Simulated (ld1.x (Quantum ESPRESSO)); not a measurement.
**A PAW potential for Eu, from input to tests**

Task: generate the file, and judge it by its errors in other configurations, its logarithmic derivatives, its ghosts and its cutoff.

Program: ld1.x (Quantum ESPRESSO) 7.5. Reference atom: PBEsol, scalar-relativistic, spherical and spin-unpolarised. All values are calculated.

### Step 1. Settings

Typed settings, in words:

```
element                 : europium (Eu, Z = 63)
type                    : PAW
frozen core             : [Kr] 4d10
valence charge          : 17
reference configuration : 4f7 5s2 5p6 5d0 6s1.5 6p0 (charge +0.5)
partial waves           : 5s (bound): rcut 1.90, rcutus 2.30 bohr; 6s (bound): rcut 1.90, rcutus 2.30 bohr; 5p (bound): rcut 2.15, rcutus 2.35 bohr; 6p (bound, empty): rcut 2.15, rcutus 2.35 bohr; 5d (bound, empty): rcut 3.10, rcutus 3.65 bohr; 5d channel at 0.15 Ry: rcut 3.10, rcutus 3.65 bohr; 4f (bound): rcut 1.15, rcutus 1.45 bohr; 4f channel at 0.2 Ry: rcut 1.15, rcutus 1.45 bohr
local potential         : all-electron potential smoothed inside 1.60 bohr (lloc = -2)
core correction         : Bessel-smoothed model core inside 0.90 bohr
augmentation charge     : PSQ, radius 1.05 bohr
```

An earlier all-electron run gives the scale for the radii.

All-electron outer shells of the reference configuration (PBEsol, scalar-relativistic, ld1.x):

```
shell  level (eV)  outermost node (bohr)  outermost maximum (bohr)
   4p     -260.97                   0.30                      0.55
   4d     -137.66                   0.27                      0.57
   5s      -47.68                   0.67                      1.23
   5p      -26.77                   0.72                      1.41
   6s       -6.02                   1.66                      3.51
   4f       -5.71                      –                      0.60
   5d       -4.23                   0.82                      2.11
   6p       -3.17                   2.00                      4.57
```

### Step 2. Generation

Input file Eu.in:

```
 &input
   title='Eu', zed=63., rel=1, dft='PBESOL', iswitch=3,
   config='[Xe] 4f7 5d0 6s1.5 6p0',
   nld=4, rlderiv=3.95, eminld=-6.0, emaxld=5.0, deld=0.02
 /
 &inputp
   pseudotype=3, lpaw=.true., tm=.true., lloc=-2, rcloc=1.60,
   nlcc=.true., new_core_ps=.true., rcore=0.90,
   which_augfun='PSQ', rmatch_augfun=1.05,
   file_pseudopw='Eu.UPF', file_wfcaegen='ae.wfc', file_wfcncgen='nc.wfc', file_beta='beta', file_chi='chi', file_wfcusgen='us.wfc'
 /
8
5S  1  0   2.00   0.00  1.90  2.30  0.0
6S  2  0   1.50   0.00  1.90  2.30  0.0
5P  2  1   6.00   0.00  2.15  2.35  0.0
6P  3  1   0.00   0.00  2.15  2.35  0.0
5D  3  2   0.00   0.00  3.10  3.65  0.0
5D  3  2   0.00   0.15  3.10  3.65  0.0
4F  4  3   7.00   0.00  1.15  1.45  0.0
4F  4  3   0.00   0.20  1.15  1.45  0.0
 &test
   configts(1)='4f7 5s2 5p6 5d0 6s1.5 6p0'
 /
```

Run with:

```console
$ ld1.x < Eu.in > Eu.out
```

Output in Eu.out (without the banner and most projector matrices):

```text
     Program LD1 v.7.5
     --------------------------- All-electron run ----------------------------

     Eu
     scalar relativistic calculation

     atomic number is 63.00
     dft =PBESOL   lsd =0 sic =0 latt =0  beta=0.20 tr2=1.0E-14
     Exchange-correlation= PBESOL
                           (   1   4  10   8   0   0   0)
     mesh =1261 r(mesh) = 100.16965 a.u. xmin = -7.00 dx = 0.01250
     1 Ry =  13.60569312 eV, c = 137.03599908

     n l     nl                  e(Ry)          e(Ha)          e(eV)
     1 0     1S 1( 2.00)     -3553.9488     -1776.9744    -48353.9364
     2 0     2S 1( 2.00)      -583.8064      -291.9032     -7943.0911
     2 1     2P 1( 6.00)      -520.2209      -260.1104     -7077.9659
     3 0     3S 1( 2.00)      -128.6204       -64.3102     -1749.9693
     3 1     3P 1( 6.00)      -108.8357       -54.4178     -1480.7848
     4 0     4S 1( 2.00)       -25.6891       -12.8446      -349.5185
     4 1     4P 1( 6.00)       -19.1809        -9.5905      -260.9695
     3 2     3D 1(10.00)       -82.3787       -41.1893     -1120.8187
     5 0     5S 1( 2.00)        -3.5047        -1.7523       -47.6834
     5 1     5P 1( 6.00)        -1.9678        -0.9839       -26.7730
     4 2     4D 1(10.00)       -10.1179        -5.0589      -137.6606
     4 3     4F 1( 7.00)        -0.4197        -0.2099        -5.7105
     5 2     5D 1( 0.00)        -0.3112        -0.1556        -4.2341
     6 0     6S 1( 1.50)        -0.4422        -0.2211        -6.0164
     6 1     6P 1( 0.00)        -0.2330        -0.1165        -3.1698

     final scf error:  8.8E-15 reached in  28 iterations

     Etot =  -21680.433479 Ry,  -10840.216739 Ha, -294977.324687 eV

     Ekin =   23227.127358 Ry,   11613.563679 Ha,  316021.166967 eV
     Encl =  -52841.304070 Ry,  -26420.652035 Ha, -718942.567399 eV
     Eh   =    8410.052154 Ry,    4205.026077 Ha,  114424.588749 eV
     Exc  =    -476.308920 Ry,    -238.154460 Ha,   -6480.513004 eV

     normalization and overlap integrals

     s(1S/1S) =  1.000000  <r> =   0.0223  <r2> =    0.0007  r(max) =   0.0142
     s(2S/2S) =  1.000000  <r> =   0.0951  <r2> =    0.0107  r(max) =   0.0806
     s(2P/2P) =  1.000000  <r> =   0.0839  <r2> =    0.0086  r(max) =   0.0652
     s(3S/3S) =  1.000000  <r> =   0.2497  <r2> =    0.0712  r(max) =   0.2304
     s(3P/3P) =  1.000000  <r> =   0.2481  <r2> =    0.0713  r(max) =   0.2247
     s(4S/4S) =  1.000000  <r> =   0.5662  <r2> =    0.3618  r(max) =   0.5256
     s(4P/4P) =  1.000000  <r> =   0.5996  <r2> =    0.4090  r(max) =   0.5526
     s(3D/3D) =  1.000000  <r> =   0.2260  <r2> =    0.0600  r(max) =   0.1839
     s(5S/5S) =  1.000000  <r> =   1.3803  <r2> =    2.1455  r(max) =   1.2298
     s(5P/5P) =  1.000000  <r> =   1.6284  <r2> =    3.0193  r(max) =   1.4111
     s(4D/4D) =  1.000000  <r> =   0.6544  <r2> =    0.4971  r(max) =   0.5737
     s(4F/4F) =  1.000000  <r> =   0.9724  <r2> =    1.3186  r(max) =   0.5956
     s(5D/5D) =  1.000000  <r> =   3.0215  <r2> =   11.1778  r(max) =   2.1051
     s(6S/6S) =  1.000000  <r> =   4.0285  <r2> =   18.3133  r(max) =   3.5144
     s(6P/6P) =  1.000000  <r> =   5.3159  <r2> =   32.0204  r(max) =   4.5693

     ------------------------ End of All-electron run ------------------------

     --------------------- Generating PAW atomic setup --------------------

      Generating local potential from pseudized AE potential:
      Matching radius rcloc =   1.6000
      Enforcing V''(0)=0 (lloc=-2)

      Local pseudo, rcloc= 1.619 Estimated cut-off energy=    12.08 Ry

      Computing core charge for nlcc:

       r > 0.91 : true rho core
      Core charge pseudized with two Bessel functions
      Integrated core pseudo-charge :  24.07
      Wfc-us  5S rcutus= 2.298  Estimated cut-off energy=    10.54 Ry
      Wfc-us  6S rcutus= 2.298  Estimated cut-off energy=    21.35 Ry
      Wfc-us  5P rcutus= 2.356  Estimated cut-off energy=    15.13 Ry
      Wfc-us  6P rcutus= 2.356  Estimated cut-off energy=    27.08 Ry
      Wfc-us  5D rcutus= 3.695  Estimated cut-off energy=     8.46 Ry
      Wfc-us  5D rcutus= 3.695  Estimated cut-off energy=    14.03 Ry
      Wfc-us  4F rcutus= 1.465  Estimated cut-off energy=    73.89 Ry
      Wfc-us  4F rcutus= 1.465  Estimated cut-off energy=    85.05 Ry

     Required augmentation: PSQ   radius:    1.050000

     Q pseudized with Bessel functions
     Expected ecutrho=     496.9395 due to l1=  3   l2=  3

     Estimated PAW energy = -634.282131 Ryd

     The PAW screened D coefficients
     4.98663     2.94114     0.00000     0.00000     0.00000     0.00000
     0.00000     0.00000
     2.94114     1.43175     0.00000     0.00000     0.00000     0.00000
     0.00000     0.00000
     0.00000     0.00000     0.87959     0.54912     0.00000     0.00000
     0.00000     0.00000
     0.00000     0.00000     0.54912     0.19393     0.00000     0.00000
     0.00000     0.00000
     0.00000     0.00000     0.00000     0.00000    -0.10395     0.02570
     0.00000     0.00000
     0.00000     0.00000     0.00000     0.00000     0.02570     0.04013
     0.00000     0.00000
     0.00000     0.00000     0.00000     0.00000     0.00000     0.00000
    -2.76553    -1.42341
     0.00000     0.00000     0.00000     0.00000     0.00000     0.00000
    -1.42341    -0.72540

     The PAW descreened D coefficients (US)
     0.53173    -0.37500     0.00000     0.00000     0.00000     0.00000
     0.00000     0.00000
    -0.37500    -0.63436     0.00000     0.00000     0.00000     0.00000
     0.00000     0.00000
     0.00000     0.00000     0.73522    -0.11748     0.00000     0.00000
     0.00000     0.00000
     0.00000     0.00000    -0.11748    -0.24011     0.00000     0.00000
     0.00000     0.00000
     0.00000     0.00000     0.00000     0.00000     0.99771     0.67398
     0.00000     0.00000
     0.00000     0.00000     0.00000     0.00000     0.67398     0.31727
     0.00000     0.00000
     0.00000     0.00000     0.00000     0.00000     0.00000     0.00000
     2.71579     1.80125
     0.00000     0.00000     0.00000     0.00000     0.00000     0.00000
     1.80125     1.17347

     ------------------- End of pseudopotential generation -------------------

     [... the all-electron block is printed once more ...]


     Computing logarithmic derivative in   3.95759
     Computing logarithmic derivative in   3.95759
     Computing the partial wave expansion
     R is outside the sphere for l=    0 j= 0.00
     R is outside the sphere for l=    0 j= 0.00
     R is outside the sphere for l=    1 j= 0.00
     R is outside the sphere for l=    1 j= 0.00
     R is outside the sphere for l=    2 j= 0.00
     R is outside the sphere for l=    2 j= 0.00
     R is outside the sphere for l=    3 j= 0.00
     R is outside the sphere for l=    3 j= 0.00

     ---------------------- Testing the pseudopotential ----------------------

     Eu
     scalar relativistic calculation

     atomic number is 63.00   valence charge is 17.00
     dft = SLA  PW   PSX  PSC   lsd =0 sic =0 latt =0  beta=0.20 tr2=1.0E-14
     mesh =1261 r(mesh) = 100.16965 xmin = -7.00 dx = 0.01250

     n l     nl             e AE (Ry)        e PS (Ry)    De AE-PS (Ry)
     4 3     4F   1( 7.00)       -0.41971       -0.41972        0.00001
     1 0     5S   1( 2.00)       -3.50467       -3.50467        0.00001
     2 1     5P   1( 6.00)       -1.96778       -1.96779        0.00001
     3 2     5D   1( 0.00)       -0.31120       -0.31121        0.00001
     2 0     6S   1( 1.50)       -0.44219       -0.44220        0.00001
     3 1     6P   1( 0.00)       -0.23297       -0.23298        0.00001

     eps = 8.6E-15  iter =  5

     Etot =  -21680.433479 Ry,  -10840.216739 Ha, -294977.324687 eV
     Etotps =  -634.282128 Ry,    -317.141064 Ha,   -8629.847983 eV

     Ekin =     370.127886 Ry,     185.063943 Ha,    5035.846437 eV
     Encl =    -701.810100 Ry,    -350.905050 Ha,   -9548.612847 eV
     Ehrt =     173.708999 Ry,      86.854499 Ha,    2363.431329 eV
     Ecxc =    -476.308913 Ry,    -238.154456 Ha,   -6480.512902 eV
     (Ecc =     -81.249557 Ry,     -40.624778 Ha,   -1105.456536 eV)

     ---------------------- End of pseudopotential test ----------------------
```

Wall time 3.9 s (1 thread of Neoverse-N1, shared host). (Generation and the later configuration tests together.)

Partial waves on a coarse radial grid (AE all-electron, PS pseudo):

| r (bohr) | 6s AE | 6s PS |
| --- | --- | --- |
| 0.182 | 0.1116 | 0.2228 |
| 0.365 | -0.1228 | 0.4104 |
| 0.548 | -0.1117 | 0.5330 |
| 0.730 | 0.0836 | 0.5765 |
| 0.912 | 0.2273 | 0.5435 |
| 1.095 | 0.2657 | 0.4485 |
| 1.277 | 0.2207 | 0.3158 |
| 1.460 | 0.1266 | 0.1680 |
| 1.642 | 0.0125 | 0.0253 |
| 1.825 | -0.1042 | -0.1029 |
| 2.007 | -0.2118 | -0.2125 |
| 2.190 | -0.3059 | -0.3060 |
| 2.372 | -0.3836 | -0.3836 |
| 2.555 | -0.4458 | -0.4458 |
| 2.738 | -0.4934 | -0.4934 |
| 2.920 | -0.5275 | -0.5275 |
| 3.102 | -0.5504 | -0.5504 |
| 3.285 | -0.5636 | -0.5636 |
| 3.468 | -0.5686 | -0.5686 |
| 3.650 | -0.5664 | -0.5664 |
| 3.832 | -0.5584 | -0.5584 |
| 4.015 | -0.5454 | -0.5454 |
| 4.198 | -0.5284 | -0.5284 |
| 4.380 | -0.5084 | -0.5084 |
| 4.562 | -0.4862 | -0.4862 |
| 4.745 | -0.4621 | -0.4621 |

[end of part 1 of 2]
